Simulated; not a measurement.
Debugging a rigid scan of one bond length of CH₄AlIS, SMILES S[CH2][AlH][I] (the DFT code, driven from Python).

`ch4alis.py`
```python
"""Stretching a bond of CH4AlIS, the rest held rigid."""

import dft as az
from ase import Atoms
import numpy as np

atoms = Atoms(["S", "C", "Al", "I", "H", "H", "H", "H"], positions=[
    (-0.1654, 1.8484, 0.4958),
    (0.7756, 0.3782, 0.3254),
    (-0.4502, -1.1946, 0.0782),
    (-1.9489, -1.2915, -1.9316),
    (-0.6357, 1.8425, -0.876),
    (1.4574, 0.484, -0.5489),
    (1.4097, 0.2438, 1.2504),
    (-0.3505, -2.3679, 1.151),
])
mol = az.Crystal.molecule_from_ase(atoms)

symbols = [site.symbol for site in mol.cartesian_sites]
start = np.array([site.position_ang for site in mol.cartesian_sites])
axis = (start[4] - start[0]) / np.linalg.norm(start[4] - start[0])
moving = [4]
lengths, energies = [1.23, 1.33, 1.45, 1.6, 1.81, 2.18, 2.61, 3.19], []
for length in lengths:
    xyz = start.copy()
    xyz[moving] += (length - np.linalg.norm(start[4] - start[0])) * axis
    point = az.Crystal.molecule()
    for symbol, place in zip(symbols, xyz):
        point = point.atom(symbol, place.tolist())
    model = (
        point.calculation()
        .basis(gaussian="def2-SVP")
        .functional("R2SCAN0")
    )
    report = model.run(threads=1).report
    energies.append(report["total_energy"])
    print(f"r = {length:6.3f} A  E = {energies[-1]:.5f} eV  <S^2> = {abs(report['mean_field']['state']['spin_squared']):.3f}")

print("energy above the lowest point (eV):", [round(e - min(energies), 3) for e in energies])
```

Output of `python ch4alis.py`:
```text
Traceback (most recent call last):
  File "ch4alis.py", line 36, in <module>
    energies.append(report["total_energy"])
                    ~~~~~~^^^^^^^^^^^^^^^^
KeyError: 'total_energy'
```

Find the fault and give the corrected script.

The fault: the report has no such key (the free energy stands under free_energy_ev). The change:

Script `ch4alis.py`:
```python
"""Stretching a bond of CH4AlIS, the rest held rigid."""

import dft as az
from ase import Atoms
import numpy as np

atoms = Atoms(["S", "C", "Al", "I", "H", "H", "H", "H"], positions=[
    (-0.1654, 1.8484, 0.4958),
    (0.7756, 0.3782, 0.3254),
    (-0.4502, -1.1946, 0.0782),
    (-1.9489, -1.2915, -1.9316),
    (-0.6357, 1.8425, -0.876),
    (1.4574, 0.484, -0.5489),
    (1.4097, 0.2438, 1.2504),
    (-0.3505, -2.3679, 1.151),
])
mol = az.Crystal.molecule_from_ase(atoms)

symbols = [site.symbol for site in mol.cartesian_sites]
start = np.array([site.position_ang for site in mol.cartesian_sites])
axis = (start[4] - start[0]) / np.linalg.norm(start[4] - start[0])
moving = [4]
lengths, energies = [1.23, 1.33, 1.45, 1.6, 1.81, 2.18, 2.61, 3.19], []
for length in lengths:
    xyz = start.copy()
    xyz[moving] += (length - np.linalg.norm(start[4] - start[0])) * axis
    point = az.Crystal.molecule()
    for symbol, place in zip(symbols, xyz):
        point = point.atom(symbol, place.tolist())
    model = (
        point.calculation()
        .basis(gaussian="def2-SVP")
        .functional("R2SCAN0")
    )
    report = model.run(threads=1).report
    energies.append(report["free_energy_ev"])
    print(f"r = {length:6.3f} A  E = {energies[-1]:.5f} eV  <S^2> = {abs(report['mean_field']['state']['spin_squared']):.3f}")

print("energy above the lowest point (eV):", [round(e - min(energies), 3) for e in energies])
```

With that change:

`python ch4alis.py` gives:
```text
r =  1.230 A  E = -26630.19761 eV  <S^2> = 0.000
r =  1.330 A  E = -26630.41521 eV  <S^2> = 0.000
r =  1.450 A  E = -26630.29440 eV  <S^2> = 0.000
r =  1.600 A  E = -26629.84000 eV  <S^2> = 0.000
r =  1.810 A  E = -26629.00027 eV  <S^2> = 0.000
r =  2.180 A  E = -26627.57084 eV  <S^2> = 0.000
r =  2.610 A  E = -26626.31859 eV  <S^2> = 0.000
r =  3.190 A  E = -26625.28173 eV  <S^2> = 0.000
energy above the lowest point (eV): [0.218, 0.0, 0.121, 0.575, 1.415, 2.844, 4.097, 5.133]
```

Reading the output:
- Total energies depend on the basis set; only differences at equal settings carry meaning.
- The rest of the molecule is held rigid at a force-field or estimated start geometry, and the basis set is modest; single-reference methods fail as a bond breaks.
- def2 sets replace the cores of elements past krypton by effective core potentials.
- The orbitals are restricted, so S² is zero by construction.
- Toward dissociation an unrestricted state can lie under the restricted one, by tenths of an eV for polar bonds under a functional and by 1 to 2 eV or more for others.
- Run time: 88 s on 1 thread of Arm Neoverse V1, on a shared host, peak memory 0.3 GiB.

(Lines on the test bed's own set-up are left out of the output.)
